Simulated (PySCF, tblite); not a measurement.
# C₄H₉GeNOSi: geometry, infrared bands and NMR shifts

What infrared bands and NMR shifts should C₄H₉GeNOSi (`[SiH3][NH][GeH2][c]1ccco1`) show?

Computed with tblite 0.8.0 and PySCF 2.14.0, with density-fitted response routines of our own, on a single molecule in the gas phase. Atoms are numbered from 0 throughout.

## (1) The molecule as given

17 atoms, charge 0, multiplicity 1; geometry from: force field or distance geometry start.

Bonds of the start (Å): Si0–N1 1.76, N1–Ge2 1.86, Ge2–C3 1.91, C3–C4 1.35, C4–C5 1.38, C5–C6 1.38, C6–O7 1.29, O7–C3 1.34, Si0–H8 1.46, Si0–H9 1.50, Si0–H10 1.48, N1–H11 1.06, Ge2–H12 1.56, Ge2–H13 1.56, C4–H14 1.08, C5–H15 1.08, C6–H16 1.10.

## (2) Geometry optimisation with GFN2-xTB

Job settings and geometry (Å):

```
{"job": {"kind": "relax", "xc": "GFN2-xTB", "basis": "xTB"}, "charge": 0, "multiplicity": 1}
Si    -2.347900     1.008700     0.120500
N     -2.215700    -0.602600     0.805400
Ge    -0.718100    -1.558500     0.265500
C      0.900400    -0.541600     0.357400
C      1.238800     0.646500    -0.189100
C      2.530800     0.939700     0.183900
C      2.917700    -0.121400     0.975700
O      1.952600    -0.969500     1.069800
H     -1.266000     1.919600     0.486200
H     -3.596800     1.622200     0.678800
H     -2.483200     0.987800    -1.356000
H     -3.057700    -1.208000     0.567300
H     -0.914500    -2.193600    -1.147100
H     -0.630800    -2.786700     1.230200
H      0.628300     1.271600    -0.818700
H      3.147000     1.798300    -0.044400
H      3.908100    -0.200400     1.454100
```

Launch:

```
$ OMP_NUM_THREADS=1 python probes_run.py task.json out
```

The driver reads the jobs from task.json and runs them one after another.

What it wrote:

```text
step      E/eV     max force
  0    -647.27131    2.923
  1    -647.48369    1.188
  2    -647.53671    0.817
  3    -647.57571    0.557
  4    -647.60003    0.498
  5    -647.63093    0.542
  6    -647.64830    0.293
  7    -647.65873    0.260
  8    -647.66551    0.204
  9    -647.67251    0.278
 10    -647.67961    0.250
 11    -647.68674    0.198
 12    -647.69376    0.194
 13    -647.70006    0.215
 14    -647.70524    0.204
 15    -647.70965    0.150
 16    -647.71348    0.128
 17    -647.71651    0.133
 18    -647.71874    0.113
 19    -647.72062    0.112
 20    -647.72266    0.123
 21    -647.72476    0.117
 22    -647.72653    0.115
 23    -647.72777    0.128
 24    -647.72874    0.080
 25    -647.72960    0.075
 26    -647.73042    0.072
 27    -647.73128    0.068
 28    -647.73224    0.073
 29    -647.73329    0.082
 30    -647.73426    0.068
 31    -647.73490    0.050
 32    -647.73530    0.056
 33    -647.73563    0.051
 34    -647.73603    0.043
 35    -647.73650    0.065
 36    -647.73696    0.062
 37    -647.73732    0.048
 38    -647.73760    0.048
 39    -647.73786    0.040
 40    -647.73812    0.044
 41    -647.73838    0.042
 42    -647.73865    0.041
 43    -647.73892    0.041
 44    -647.73916    0.036
 45    -647.73931    0.031
 46    -647.73941    0.020
 47    -647.73949    0.025
 48    -647.73959    0.031
 49    -647.73972    0.033
 50    -647.73986    0.029
 51    -647.73996    0.021
 52    -647.74002    0.019
 53    -647.74009    0.022
 54    -647.74018    0.033
 55    -647.74031    0.035
 56    -647.74045    0.030
 57    -647.74058    0.026
 58    -647.74069    0.021
 59    -647.74080    0.023
 60    -647.74091    0.031
 61    -647.74101    0.031
 62    -647.74112    0.023
 63    -647.74123    0.022
 64    -647.74134    0.019
 65    -647.74144    0.026
 66    -647.74151    0.028
 67    -647.74157    0.023
 68    -647.74163    0.018
 69    -647.74169    0.013
 70    -647.74172    0.012
 71    -647.74175    0.012
 72    -647.74178    0.010
 73    -647.74181    0.011
 74    -647.74183    0.011
 75    -647.74186    0.014
 76    -647.74190    0.015
 77    -647.74196    0.020
 78    -647.74202    0.022
 79    -647.74208    0.019
 80    -647.74212    0.014
 81    -647.74215    0.015
 82    -647.74220    0.015
 83    -647.74229    0.022
 84    -647.74241    0.024
 85    -647.74253    0.024
 86    -647.74262    0.019
 87    -647.74267    0.018
 88    -647.74272    0.018
 89    -647.74279    0.017
 90    -647.74288    0.024
 91    -647.74297    0.028
 92    -647.74304    0.022
 93    -647.74309    0.017
 94    -647.74313    0.018
 95    -647.74318    0.021
 96    -647.74325    0.026
 97    -647.74335    0.028
 98    -647.74346    0.026
 99    -647.74355    0.019
100    -647.74367    0.026
101    -647.74381    0.033
102    -647.74400    0.033
103    -647.74426    0.041
104    -647.74456    0.039
105    -647.74449    0.169
106    -647.74383    0.166
107    -647.74496    0.112
108    -647.74531    0.048
109    -647.74550    0.082
110    -647.74593    0.092
111    -647.74633    0.047
112    -647.74660    0.040
113    -647.74686    0.034
114    -647.74711    0.037
115    -647.74741    0.047
116    -647.74770    0.059
117    -647.74811    0.068
118    -647.74858    0.059
119    -647.74877    0.131
120    -647.74866    0.125
121    -647.74933    0.039
122    -647.74952    0.059
123    -647.74983    0.093
124    -647.75015    0.048
125    -647.75032    0.177
126    -647.75071    0.093
127    -647.75110    0.067
128    -647.75173    0.104
129    -647.74681    0.569
130    -647.75305    0.074
131    -647.75415    0.075
132    -647.72938    1.334
133    -647.75610    0.073
134    -647.75734    0.089
135    -647.75419    0.686
136    -647.75918    0.186
137    -647.75961    0.215
138    -647.75983    0.271
139    -647.75991    0.261
140    -647.76028    0.260
141    -647.76032    0.254
142    -647.76038    0.256
143    -647.76040    0.257
144    -647.76045    0.263
145    -647.76047    0.263
146    -647.76048    0.264
147    -647.76049    0.264
148    -647.76050    0.266
149    -647.76051    0.268
150    -647.76051    0.269
151    -647.76051    0.268
152    -647.76051    0.268
153    -647.76051    0.267
154    -647.76051    0.267
155    -647.76051    0.267
156    -647.76051    0.267
157    -647.76052    0.267
158    -647.76052    0.266
159    -647.76052    0.266
160    -647.76052    0.265
161    -647.76053    0.264
162    -647.76054    0.263
163    -647.76055    0.264
164    -647.76056    0.264
165    -647.76057    0.265
166    -647.76059    0.266
167    -647.76060    0.267
168    -647.76062    0.266
169    -647.76064    0.265
170    -647.76066    0.264
171    -647.76067    0.262
172    -647.76069    0.262
173    -647.76071    0.262
174    -647.76075    0.264
175    -647.76077    0.266
176    -647.76079    0.266
177    -647.76081    0.266
178    -647.76083    0.266
179    -647.76090    0.263
180    -647.76101    0.257
181    -647.76117    0.250
182    -647.76135    0.244
183    -647.76151    0.241
184    -647.76169    0.243
185    -647.76196    0.248
186    -647.76241    0.255
187    -647.76313    0.262
188    -647.76423    0.254
189    -647.76579    0.248
190    -647.76761    0.195
191    -647.76461    0.374
192    -647.76939    0.211
193    -647.75681    0.998
194    -647.77123    0.146
195    -647.77215    0.115
196    -647.77360    0.079
197    -647.77504    0.228
198    -647.77663    0.076
199    -647.77781    0.071
200    -647.77891    0.062
201    -647.77950    0.066
202    -647.77987    0.055
203    -647.78019    0.040
204    -647.78042    0.041
205    -647.78061    0.034
206    -647.78081    0.037
207    -647.78106    0.049
208    -647.78138    0.043
209    -647.78167    0.031
210    -647.78179    0.030
211    -647.78192    0.033
212    -647.78204    0.029
213    -647.78214    0.025
214    -647.78220    0.024
215    -647.78226    0.019
216    -647.78230    0.015
217    -647.78233    0.009
```

Along the way: (not every step is listed)

```
step  energy from step 0 (eV)  largest force (eV/Å)
   0                   0.0000                2.9230
   1                  -0.2124                1.1879
   2                  -0.2654                0.8172
   3                  -0.3044                0.5574
   4                  -0.3287                0.4982
   5                  -0.3596                0.5415
   6                  -0.3770                0.2931
   7                  -0.3874                0.2595
   8                  -0.3942                0.2039
  28                  -0.4609                0.0730
  48                  -0.4683                0.0311
  68                  -0.4703                0.0181
  88                  -0.4714                0.0176
 108                  -0.4740                0.0481
 128                  -0.4804                0.1037
 148                  -0.4892                0.2665
 168                  -0.4893                0.2664
 188                  -0.4929                0.2536
 208                  -0.5101                0.0428
 212                  -0.5107                0.0289
 213                  -0.5108                0.0247
 214                  -0.5109                0.0241
 215                  -0.5109                0.0191
 216                  -0.5110                0.0150
 217                  -0.5110                0.0094
```

Distances of close pairs at the start and the end, largest changes first:

```
   bond  before (Å)  after (Å)  change (Å)
Ge2–H12       1.561      1.499      -0.062
Ge2–H13       1.564      1.502      -0.062
 N1–H11       1.064      1.009      -0.055
  C6–O7       1.288      1.340      +0.051
 N1–Ge2       1.857      1.819      -0.038
  C4–C5       1.376      1.414      +0.037
 Si0–H9       1.499      1.463      -0.036
 C6–H16       1.103      1.073      -0.030
```

The end geometry stands in the next job.

## (3) Vibrational analysis with GFN2-xTB

Job settings and geometry (Å):

```
{"job": {"kind": "ir", "xc": "GFN2-xTB", "basis": "xTB"}, "charge": 0, "multiplicity": 1}
Si    -2.644738     0.932185     0.370625
N     -2.094596    -0.686308     0.657244
Ge    -0.702424    -1.468714    -0.213445
C      0.950613    -0.490225     0.065220
C      1.791653     0.255625    -0.711315
C      2.797081     0.755207     0.147771
C      2.494390     0.282440     1.386760
O      1.385286    -0.467702     1.348195
H     -1.656568     1.954173     0.750759
H     -3.852062     1.070258     1.186073
H     -2.904319     1.021887    -1.065718
H     -2.232461    -1.014813     1.600951
H     -1.040038    -1.473509    -1.673712
H     -0.599875    -2.862019     0.339328
H      1.699866     0.418363    -1.767080
H      3.625495     1.379182    -0.119875
H      2.975700     0.405998     2.337770
```

What it wrote:

```text
mode    cm-1     km/mol
  1      18.2      0.13
  2      34.6      0.15
  3      71.4      0.82
  4     115.2      0.08
  5     143.2      1.00
  6     157.9      1.00
  7     233.1     18.73
  8     322.4      5.72
  9     366.2    104.93
 10     452.0     77.94
 11     515.0      8.08
 12     571.4     67.01
 13     586.7      2.23
 14     607.8     13.64
 15     629.5     63.72
 16     685.5     72.69
 17     699.1    399.82
 18     744.9    190.20
 19     771.2      9.47
 20     786.2    267.00
 21     802.1    179.58
 22     812.7    273.42
 23     818.3     18.07
 24     845.5      0.40
 25     858.7      0.60
 26     889.2      5.97
 27     904.2    206.07
 28    1033.1     35.92
 29    1079.6      6.59
 30    1109.9     14.93
 31    1146.0    169.07
 32    1167.9     39.22
 33    1212.6      4.64
 34    1360.6      3.00
 35    1434.1     15.43
 36    1556.9     11.27
 37    1956.8    283.59
 38    2026.5    419.69
 39    2170.3    344.58
 40    2246.7    213.84
 41    2257.4    379.01
 42    3156.3      3.94
 43    3161.9     20.12
 44    3181.2     23.75
 45    3438.9      1.81
```

Which atoms move in the most intense modes:

```
cm⁻¹  km/mol                       atoms
 699   399.8          H13 49 %, H12 39 %
 786   267.0          H12 50 %, H13 45 %
 813   273.4  H10 33 %, H8 32 %, H9 23 %
1957   283.6          H13 73 %, H12 26 %
2026   419.7          H12 72 %, H13 26 %
2170   344.6                     H8 95 %
2247   213.8           H9 75 %, H10 22 %
2257   379.0           H10 74 %, H9 21 %
```

## (4) NMR shieldings: PBE0/pcSseg-1

The job, as its differences from that of step 3:

```diff
@@ -1,2 +1,2 @@
-{"job": {"kind": "ir", "xc": "GFN2-xTB", "basis": "xTB"}, "charge": 0, "multiplicity": 1}
+{"job": {"kind": "nmr", "xc": "PBE0", "basis": "pcSseg-1"}, "charge": 0, "multiplicity": 1}
 Si    -2.644738     0.932185     0.370625
```

Method: GIAO PBE0/pcSseg-1 NMR shielding, non-relativistic, gas phase.

What it wrote:

```text
coarse grid: 67096 points
cycle   1  E = -2653.2172341279  dE =  5.792e-01  |g| = 1.022e+00  |ddm| = 4.038e+00
cycle   2  E = -2653.1267623560  dE =  9.047e-02  |g| = 1.191e+00  |ddm| = 1.318e+00
cycle   3  E = -2653.3202124071  dE = -1.935e-01  |g| = 1.855e-01  |ddm| = 8.847e-01
cycle   4  E = -2653.3266196415  dE = -6.407e-03  |g| = 7.083e-02  |ddm| = 1.827e-01
cycle   5  E = -2653.3274304201  dE = -8.108e-04  |g| = 1.399e-02  |ddm| = 6.088e-02
cycle   6  E = -2653.3274659075  dE = -3.549e-05  |g| = 7.313e-03  |ddm| = 1.731e-02
cycle   7  E = -2653.3274780239  dE = -1.212e-05  |g| = 1.288e-03  |ddm| = 6.497e-03
cycle   8  E = -2653.3274782877  dE = -2.639e-07  |g| = 5.966e-04  |ddm| = 1.238e-03
final grid: 140344 points
cycle   9  E = -2653.3274948198  dE =  1.041e-07  |g| = 9.908e-04  |ddm| = 1.959e-03
cycle  10  E = -2653.3274944223  dE =  3.975e-07  |g| = 1.679e-03  |ddm| = 1.916e-03
cycle  11  E = -2653.3274950254  dE = -6.031e-07  |g| = 1.105e-04  |ddm| = 1.245e-03
cycle  12  E = -2653.3274950285  dE = -3.064e-09  |g| = 1.263e-05  |ddm| = 1.017e-04
cycle  13  E = -2653.3274950285  dE = -4.047e-11  |g| = 6.305e-06  |ddm| = 1.435e-05
converged SCF energy = -2653.3274950285

GIAO shielding tensors (ppm)
atom      isotropic    diamagn.    paramagn.     s11        s22        s33       span
  0 Si     402.554     880.036    -477.482    357.045    379.923    470.694    113.649
  1 N      267.546     326.375     -58.829    251.296    263.163    288.180     36.884
  2 Ge    1436.412    2754.871   -1318.459   1328.956   1429.129   1551.152    222.196
  3 C       27.140     262.638    -235.498    -46.869     22.888    105.400    152.268
  4 C       60.101     254.536    -194.436    -38.351     62.074    156.579    194.929
  5 C       70.721     258.567    -187.846    -17.776     66.450    163.489    181.265
  6 C       34.105     251.118    -217.013    -45.700     40.194    107.821    153.521
  7 O       16.736     399.895    -383.159   -126.976    -80.869    258.054    385.031
  8 H       27.231      30.889      -3.658     22.717     26.973     32.003      9.286
  9 H       26.923      28.530      -1.607     23.128     24.637     33.005      9.877
 10 H       27.124      29.985      -2.861     23.759     25.135     32.478      8.719
 11 H       31.882      32.454      -0.572     22.320     28.476     44.850     22.531
 12 H       26.897      29.743      -2.845     20.054     22.389     38.249     18.195
 13 H       26.614      28.363      -1.748     20.224     21.435     38.184     17.960
 14 H       24.629      33.699      -9.069     22.287     23.740     27.860      5.573
 15 H       25.020      31.422      -6.402     23.051     25.585     26.424      3.373
 16 H       23.858      29.742      -5.884     20.981     24.612     25.979      4.998
```

Run time: 93 s. Hardware: 1 thread of Arm Neoverse V1, shared host; peak memory 0.87 GiB.

The references, computed at this level on geometries of the same kind, shield at (ppm): 1H TMS 31.72, 13C TMS 186.9, 29Si TMS 349.2, 15N NH3 267.7, 17O H2O 336.1, 73Ge GeMe4 1331. Their shielding less the atom's gives the shift. The references are single molecules in the gas phase, so shifts against H2O, NH3, PH3, H3PO4 or CFCl3 are not on the usual liquid scales and can be off by tens of ppm. Atoms listed in one row are averaged.

```
      atoms                                          environment  σ (ppm)  δ (ppm)
         C3  substituted aromatic carbon next to the ring oxygen     27.1    159.8
         C6                  aromatic CH next to the ring oxygen     34.1    152.8
         C4                                          aromatic CH     60.1    126.8
         C5                                          aromatic CH     70.7    116.2
        H16   hydrogen on an aromatic CH next to the ring oxygen    23.86     7.86
        H14                           hydrogen on an aromatic CH    24.63     7.09
        H15                           hydrogen on an aromatic CH    25.02     6.70
   H12, H13               hydrogen on a germanium bonded to C, N    26.76     4.96
H8, H9, H10                    hydrogen on a silicon bonded to N    27.09     4.62
        H11              hydrogen on a nitrogen bonded to Ge, Si    31.88    -0.17
        Si0                             silicon bonded to N, 3 H    402.6    -53.4
         N1                         nitrogen bonded to Ge, Si, H    267.5      0.2
        Ge2                        germanium bonded to C, N, 2 H     1436     -105
         O7                                 aromatic ring oxygen     16.7    319.3
```

The run also stored atomic charges by several schemes (e):

```
atoms  Mulliken    IAO  Hirshfeld  ESP fit
  Si0      0.62   0.75       0.34     0.46
   N1     -0.88  -0.90      -0.34    -0.66
  Ge2      0.76   0.77       0.38     0.23
   C3     -0.14  -0.12      -0.05     0.04
   C4     -0.13  -0.21      -0.09    -0.19
   C5     -0.17  -0.23      -0.09    -0.25
   C6      0.16   0.01       0.01    -0.08
   O7     -0.38  -0.23      -0.06    -0.10
```

Mayer bond orders: Si0–N1 0.97, N1–Ge2 0.90, Ge2–C3 0.76, C3–C4 1.57, C4–C5 1.27, C5–C6 1.59, C6–O7 1.10, O7–C3 1.00.

Ring of atoms C3, C4, C5, C6, O7: NICS(0) -11.9, NICS(1) -10.8, NICS(1)zz -27.9 ppm (means of both faces).

## (5) Outcome

| quantity | value |
| --- | --- |
| strongest single infrared mode (GFN2-xTB) | 2026 cm⁻¹, 420 km/mol |
| zero-point energy (GFN2-xTB) | 70.2 kcal/mol |
| 13C shifts against TMS (PBE0/pcSseg-1) | 159.8, 152.8, 126.8, 116.2 ppm |
| 1H shifts against TMS (PBE0/pcSseg-1, means over atoms taken as alike) | 7.86, 7.09, 6.70, 4.96, 4.62, -0.17 ppm |
| 29Si shifts against TMS (PBE0/pcSseg-1) | -53.4 ppm |
| 15N shifts against NH3 (PBE0/pcSseg-1) | 0.2 ppm |
| 73Ge shifts against GeMe4 (PBE0/pcSseg-1) | -105 ppm |
| 17O shifts against H2O (PBE0/pcSseg-1) | 319.3 ppm |

In words: Over 217 steps the energy fell by 0.511 eV; of the close pairs, Ge2–H12 changed most, 1.561 to 1.499 Å. All 45 modes are real, so the xTB geometry is a minimum. The strongest single mode, at 2026 cm⁻¹, moves mainly H12. Unscaled tight-binding wavenumbers are off by several per cent, some by more. Its intensities can rank the bands wrongly. At PBE0/pcSseg-1: The widest tensor belongs to O7: span 385 ppm, with a paramagnetic part of -383 ppm. NICS(1)zz of -28 ppm above the planar ring from C3 marks a diatropic (aromatic) ring current. Spin-orbit coupling is left out, which matters for shieldings and couplings at and beside the heavy atoms.
